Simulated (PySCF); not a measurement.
# Solver options tried on At³⁺ (triplet)

The same problem is solved with other solver options, one edit a run.

Method: each script names its method and basis; program: PySCF 2.14.0.

2 further runs of the same task are left out: 1 for a known fault of the program, 1 that didn't finish.

### 1 The atom

At³⁺ (triplet): 1 atom, charge 3, spin multiplicity 3.

### 2 The run that the others are compared with

File input.py:

```python
from pyscf import gto, scf, mp

mol = gto.M(
    atom='At 0 0 0',
    basis='def2-svpd',
    ecp={'At': 'def2-svpd'},
    charge=3,
    spin=2,
    verbose=4,
)
mf = scf.UHF(mol)
mf.kernel()
mp.MP2(mf, frozen=4).kernel()
mf.dip_moment()
print('orbital energies (hartree):', [e[max(0, n-3):n+3].round(4) for e, n in zip(mf.mo_energy, mol.nelec)])
```

Launch:

```bash
$ OMP_NUM_THREADS=1 python input.py
```

The log of this run is left out.

It gives: E(SCF) = -259.376501 Eh, 7 cycles, E(MP2) − E(SCF) = -0.04320 Eh, ⟨S²⟩ = 2.005.

The triplet is typed in the script; nothing here shows that it is the ground state.

### 3 Initial guess 1e

Run 1 changes initial guess: minao → 1e.

Edit input.py of step 2 so:

```diff
@@ -11,2 +11,3 @@
 mf = scf.UHF(mol)
+mf.init_guess = '1e'
 mf.kernel()
```

Launch:

```bash
$ OMP_NUM_THREADS=1 python input.py
```

Output:

```text
PySCF version 2.14.0

[INPUT] verbose = 4
[INPUT] num. atoms = 1
[INPUT] num. electrons = 22
[INPUT] charge = 3
[INPUT] spin (= nelec alpha-beta = 2S) = 2
[INPUT] symmetry False subgroup None
[INPUT] Mole.unit = angstrom
[INPUT] Symbol           X                Y                Z      unit          X                Y                Z       unit  Magmom
[INPUT]  1 At     0.000000000000   0.000000000000   0.000000000000 AA    0.000000000000   0.000000000000   0.000000000000 Bohr   0.0

nuclear repulsion = 0
number of shells = 13
number of NR pGTOs = 70
number of NR cGTOs = 35
basis = def2-svpd
ecp = {'At': 'def2-svpd'}

******** <class 'pyscf.scf.uhf.UHF'> ********
method = UHF
initial guess = 1e
damping factor = 0
level_shift factor = 0
DIIS = <class 'pyscf.scf.diis.CDIIS'>
diis_start_cycle = 1
diis_space = 8
diis_damp = 0
SCF conv_tol = 1e-09
SCF conv_tol_grad = None
SCF max_cycles = 50
direct_scf = True
direct_scf_tol = 1e-13
number electrons alpha = 12  beta = 10
Set gradient conv threshold to 3.16228e-05
Initial guess from hcore.

[... the frontier-level lines of each cycle are left out ...]

init E= -255.85355722628
cycle= 1 E= -259.347978469831  delta_E= -3.49  |g|= 0.362  |ddm|= 8.35
cycle= 2 E= -259.375488741609  delta_E= -0.0275  |g|= 0.0472  |ddm|= 0.334
cycle= 3 E= -259.376422965706  delta_E= -0.000934  |g|= 0.00934  |ddm|= 0.125
cycle= 4 E= -259.376500234671  delta_E= -7.73e-05  |g|= 0.000817  |ddm|= 0.0388
cycle= 5 E= -259.376500863527  delta_E= -6.29e-07  |g|= 8.96e-05  |ddm|= 0.00439
cycle= 6 E= -259.376500870402  delta_E= -6.87e-09  |g|= 6.24e-06  |ddm|= 0.000559
cycle= 7 E= -259.376500870423  delta_E= -2.15e-11  |g|= 5.68e-07  |ddm|= 2.95e-05
Extra cycle  E= -259.376500870423  delta_E=    0  |g|= 1.37e-07  |ddm|= 9.94e-07
converged SCF energy = -259.376500870423  <S^2> = 2.0049872  2S+1 = 3.003323

******** <class 'pyscf.mp.ump2.UMP2'> ********
nocc = (np.int64(8), np.int64(6)), nmo = (31, 31)
frozen orbitals 4
E(UMP2) = -259.419705263195  E_corr = -0.043204392771232
E(SCS-UMP2) = -259.419573705439  E_corr = -0.0430728350153323
E_corr(same-spin) = -0.0101220418963224
E_corr(oppo-spin) = -0.0330823508749096

WARN: System has nonzero charge 3; the dipole moment is origin-dependent.
Location of origin: [0. 0. 0.]

Dipole moment(X, Y, Z, Debye):  0.00000, -0.00000, -0.00000
orbital energies (hartree): [array([-1.9982, -1.3795, -1.3795, -1.0226, -0.5368, -0.5155]), array([-2.8959, -2.8959, -1.8118, -0.9778, -0.9211, -0.9211])]
```

It took 0.46 s on 1 thread of AMD EPYC 9R45, shared host.

Outcome: E(SCF) = -259.376501 Eh (no change), 7 cycles, E(MP2) − E(SCF) = -0.04320 Eh, ⟨S²⟩ = 2.005.

### 4 Cycle limit 200

Run 2 changes cycle limit: 50 → 200.

Edit input.py of step 2 so:

```diff
@@ -11,2 +11,3 @@
 mf = scf.UHF(mol)
+mf.max_cycle = 200
 mf.kernel()
```

Launch:

```bash
$ OMP_NUM_THREADS=1 python input.py
```

Output:

```text
PySCF version 2.14.0

[INPUT] verbose = 4
[INPUT] num. atoms = 1
[INPUT] num. electrons = 22
[INPUT] charge = 3
[INPUT] spin (= nelec alpha-beta = 2S) = 2
[INPUT] symmetry False subgroup None
[INPUT] Mole.unit = angstrom
[INPUT] Symbol           X                Y                Z      unit          X                Y                Z       unit  Magmom
[INPUT]  1 At     0.000000000000   0.000000000000   0.000000000000 AA    0.000000000000   0.000000000000   0.000000000000 Bohr   0.0

nuclear repulsion = 0
number of shells = 13
number of NR pGTOs = 70
number of NR cGTOs = 35
basis = def2-svpd
ecp = {'At': 'def2-svpd'}

******** <class 'pyscf.scf.uhf.UHF'> ********
method = UHF
initial guess = minao
damping factor = 0
level_shift factor = 0
DIIS = <class 'pyscf.scf.diis.CDIIS'>
diis_start_cycle = 1
diis_space = 8
diis_damp = 0
SCF conv_tol = 1e-09
SCF conv_tol_grad = None
SCF max_cycles = 200
direct_scf = True
direct_scf_tol = 1e-13
number electrons alpha = 12  beta = 10
Set gradient conv threshold to 3.16228e-05
init E= -228.238008718643

[... the frontier-level lines of each cycle are left out ...]

cycle= 1 E= -259.245604182242  delta_E=  -31  |g|= 0.807  |ddm|= 8.43
cycle= 2 E= -259.375255328718  delta_E= -0.13  |g|= 0.102  |ddm|= 1.22
cycle= 3 E= -259.376472920243  delta_E= -0.00122  |g|= 0.00741  |ddm|= 0.123
cycle= 4 E= -259.376499505515  delta_E= -2.66e-05  |g|= 0.00127  |ddm|= 0.0111
cycle= 5 E= -259.376500865248  delta_E= -1.36e-06  |g|= 8.33e-05  |ddm|= 0.00359
cycle= 6 E= -259.376500870338  delta_E= -5.09e-09  |g|= 1.03e-05  |ddm|= 0.000267
cycle= 7 E= -259.376500870423  delta_E= -8.53e-11  |g|= 5.47e-07  |ddm|= 6.09e-05
Extra cycle  E= -259.376500870423  delta_E= -1.14e-13  |g|= 1.44e-07  |ddm|= 2.35e-06
converged SCF energy = -259.376500870423  <S^2> = 2.0049872  2S+1 = 3.003323

******** <class 'pyscf.mp.ump2.UMP2'> ********
nocc = (np.int64(8), np.int64(6)), nmo = (31, 31)
frozen orbitals 4
E(UMP2) = -259.419705263806  E_corr = -0.0432043933827259
E(SCS-UMP2) = -259.419573705653  E_corr = -0.0430728352298795
E_corr(same-spin) = -0.0101220424954518
E_corr(oppo-spin) = -0.0330823508872741

WARN: System has nonzero charge 3; the dipole moment is origin-dependent.
Location of origin: [0. 0. 0.]

Dipole moment(X, Y, Z, Debye): -0.00000, -0.00000, -0.00000
orbital energies (hartree): [array([-1.9982, -1.3795, -1.3795, -1.0226, -0.5368, -0.5155]), array([-2.8959, -2.8959, -1.8118, -0.9778, -0.9211, -0.9211])]
```

It took 0.45 s on 1 thread of AMD EPYC 9R45, shared host.

Outcome: E(SCF) = -259.376501 Eh (no change), 7 cycles, E(MP2) − E(SCF) = -0.04320 Eh, ⟨S²⟩ = 2.005.

### 5 Convergence threshold 0.001 hartree

Run 3 changes convergence threshold: default → 0.001 hartree.

Edit input.py of step 2 so:

```diff
@@ -11,2 +11,3 @@
 mf = scf.UHF(mol)
+mf.conv_tol = 0.001
 mf.kernel()
```

Launch:

```bash
$ OMP_NUM_THREADS=1 python input.py
```

Output:

```text
PySCF version 2.14.0

[INPUT] verbose = 4
[INPUT] num. atoms = 1
[INPUT] num. electrons = 22
[INPUT] charge = 3
[INPUT] spin (= nelec alpha-beta = 2S) = 2
[INPUT] symmetry False subgroup None
[INPUT] Mole.unit = angstrom
[INPUT] Symbol           X                Y                Z      unit          X                Y                Z       unit  Magmom
[INPUT]  1 At     0.000000000000   0.000000000000   0.000000000000 AA    0.000000000000   0.000000000000   0.000000000000 Bohr   0.0

nuclear repulsion = 0
number of shells = 13
number of NR pGTOs = 70
number of NR cGTOs = 35
basis = def2-svpd
ecp = {'At': 'def2-svpd'}

******** <class 'pyscf.scf.uhf.UHF'> ********
method = UHF
initial guess = minao
damping factor = 0
level_shift factor = 0
DIIS = <class 'pyscf.scf.diis.CDIIS'>
diis_start_cycle = 1
diis_space = 8
diis_damp = 0
SCF conv_tol = 0.001
SCF conv_tol_grad = None
SCF max_cycles = 50
direct_scf = True
direct_scf_tol = 1e-13
number electrons alpha = 12  beta = 10
Set gradient conv threshold to 0.0316228
init E= -228.238008718643

[... the frontier-level lines of each cycle are left out ...]

cycle= 1 E= -259.245604182242  delta_E=  -31  |g|= 0.807  |ddm|= 8.43
cycle= 2 E= -259.375255328718  delta_E= -0.13  |g|= 0.102  |ddm|= 1.22
cycle= 3 E= -259.376472920243  delta_E= -0.00122  |g|= 0.00741  |ddm|= 0.123
cycle= 4 E= -259.376499505515  delta_E= -2.66e-05  |g|= 0.00127  |ddm|= 0.0111
Extra cycle  E= -259.376500779191  delta_E= -1.27e-06  |g|= 0.000325  |ddm|= 0.00279
converged SCF energy = -259.376500779191  <S^2> = 2.0049441  2S+1 = 3.0032943

******** <class 'pyscf.mp.ump2.UMP2'> ********
nocc = (np.int64(8), np.int64(6)), nmo = (31, 31)
frozen orbitals 4
E(UMP2) = -259.419710596649  E_corr = -0.043209817458116
E(SCS-UMP2) = -259.41957893623  E_corr = -0.043078157038975
E_corr(same-spin) = -0.0101234122047279
E_corr(oppo-spin) = -0.0330864052533881

WARN: System has nonzero charge 3; the dipole moment is origin-dependent.
Location of origin: [0. 0. 0.]

Dipole moment(X, Y, Z, Debye):  0.00000, -0.00000,  0.00000
orbital energies (hartree): [array([-1.9982, -1.3795, -1.3795, -1.0227, -0.5368, -0.5156]), array([-2.8961, -2.8961, -1.8119, -0.9778, -0.9213, -0.9213])]
```

Wall time 0.46 s (1 thread of AMD EPYC 9R45, shared host).

Result: E(SCF) = -259.376501 Eh (no change), 4 cycles, E(MP2) − E(SCF) = -0.04321 Eh, ⟨S²⟩ = 2.005.

### 6 Convergence threshold 1e-13 hartree

Run 4 changes convergence threshold: default → 1e-13 hartree.

Edit input.py of step 2 so:

```diff
@@ -11,2 +11,3 @@
 mf = scf.UHF(mol)
+mf.conv_tol = 1e-13
 mf.kernel()
```

Launch:

```bash
$ OMP_NUM_THREADS=1 python input.py
```

Output:

```text
PySCF version 2.14.0

[INPUT] verbose = 4
[INPUT] num. atoms = 1
[INPUT] num. electrons = 22
[INPUT] charge = 3
[INPUT] spin (= nelec alpha-beta = 2S) = 2
[INPUT] symmetry False subgroup None
[INPUT] Mole.unit = angstrom
[INPUT] Symbol           X                Y                Z      unit          X                Y                Z       unit  Magmom
[INPUT]  1 At     0.000000000000   0.000000000000   0.000000000000 AA    0.000000000000   0.000000000000   0.000000000000 Bohr   0.0

nuclear repulsion = 0
number of shells = 13
number of NR pGTOs = 70
number of NR cGTOs = 35
basis = def2-svpd
ecp = {'At': 'def2-svpd'}

******** <class 'pyscf.scf.uhf.UHF'> ********
method = UHF
initial guess = minao
damping factor = 0
level_shift factor = 0
DIIS = <class 'pyscf.scf.diis.CDIIS'>
diis_start_cycle = 1
diis_space = 8
diis_damp = 0
SCF conv_tol = 1e-13
SCF conv_tol_grad = None
SCF max_cycles = 50
direct_scf = True
direct_scf_tol = 1e-13
number electrons alpha = 12  beta = 10
Set gradient conv threshold to 3.16228e-07
init E= -228.238008718643

[... the frontier-level lines of each cycle are left out ...]

cycle= 1 E= -259.245604182242  delta_E=  -31  |g|= 0.807  |ddm|= 8.43
cycle= 2 E= -259.375255328718  delta_E= -0.13  |g|= 0.102  |ddm|= 1.22
cycle= 3 E= -259.376472920243  delta_E= -0.00122  |g|= 0.00741  |ddm|= 0.123
cycle= 4 E= -259.376499505515  delta_E= -2.66e-05  |g|= 0.00127  |ddm|= 0.0111
cycle= 5 E= -259.376500865248  delta_E= -1.36e-06  |g|= 8.33e-05  |ddm|= 0.00359
cycle= 6 E= -259.376500870338  delta_E= -5.09e-09  |g|= 1.03e-05  |ddm|= 0.000267
cycle= 7 E= -259.376500870423  delta_E= -8.53e-11  |g|= 5.47e-07  |ddm|= 6.09e-05
cycle= 8 E= -259.376500870424  delta_E= -2.27e-13  |g|= 7.95e-08  |ddm|= 2.92e-06
cycle= 9 E= -259.376500870424  delta_E=    0  |g|= 3.78e-09  |ddm|= 3.47e-07
Extra cycle  E= -259.376500870424  delta_E= -1.14e-13  |g|= 7.71e-10  |ddm|= 7.65e-09
converged SCF energy = -259.376500870424  <S^2> = 2.0049872  2S+1 = 3.003323

******** <class 'pyscf.mp.ump2.UMP2'> ********
nocc = (np.int64(8), np.int64(6)), nmo = (31, 31)
frozen orbitals 4
E(UMP2) = -259.419705263731  E_corr = -0.0432043933070823
E(SCS-UMP2) = -259.419573706003  E_corr = -0.0430728355795009
E_corr(same-spin) = -0.0101220419873052
E_corr(oppo-spin) = -0.0330823513197771

WARN: System has nonzero charge 3; the dipole moment is origin-dependent.
Location of origin: [0. 0. 0.]

Dipole moment(X, Y, Z, Debye):  0.00000,  0.00000,  0.00000
orbital energies (hartree): [array([-1.9982, -1.3795, -1.3795, -1.0226, -0.5368, -0.5155]), array([-2.8959, -2.8959, -1.8118, -0.9778, -0.9211, -0.9211])]
```

Run time: 0.48 s. Hardware: 1 thread of AMD EPYC 9R45, shared host.

Outcome: E(SCF) = -259.376501 Eh (no change), 9 cycles, E(MP2) − E(SCF) = -0.04320 Eh, ⟨S²⟩ = 2.005.

### 7 Comparison

```tsv
run	E(SCF) (hartree)	from base (eV)	cycles	gap, α spin (eV)	after the SCF
base	-259.376501	0	7	9.71	MP2 correlation -1.176 eV, core frozen
initial guess 1e	-259.376501	0.0000	7	9.71	MP2 correlation -1.176 eV, core frozen
cycle limit 200	-259.376501	0.0000	7	9.71	MP2 correlation -1.176 eV, core frozen
convergence threshold 0.001 hartree	-259.376501	0.0000	4	9.71	MP2 correlation -1.176 eV, core frozen
convergence threshold 1e-13 hartree	-259.376501	0.0000	9	9.71	MP2 correlation -1.176 eV, core frozen
```

Wall time on 1 thread of AMD EPYC 9R45, shared host, start-up included: base 0.42 s; initial guess 1e 0.46 s; cycle limit 200 0.45 s; convergence threshold 0.001 hartree 0.46 s; convergence threshold 1e-13 hartree 0.48 s.

Distance from each run's final energy (log10 hartree) by cycle:

```tsv
run	cycle 1	cycle 2	cycle 3	cycle 5	cycle 8	cycle 12
base	-0.9	-2.9	-4.6	-8.3	done	done
initial guess 1e	-1.5	-3.0	-4.1	-8.2	done	done
cycle limit 200	-0.9	-2.9	-4.6	-8.3	done	done
convergence threshold 0.001 hartree	-0.9	-2.9	-4.6	done	done	done
convergence threshold 1e-13 hartree	-0.9	-2.9	-4.6	-8.3	< -11	done
```

With initial guess 1e or cycle limit 200 or convergence threshold 0.001 hartree or convergence threshold 1e-13 hartree the SCF ends at the base energy. With initial guess 1e, cycle limit 200 the path hardly changes: 7 cycles against 7.
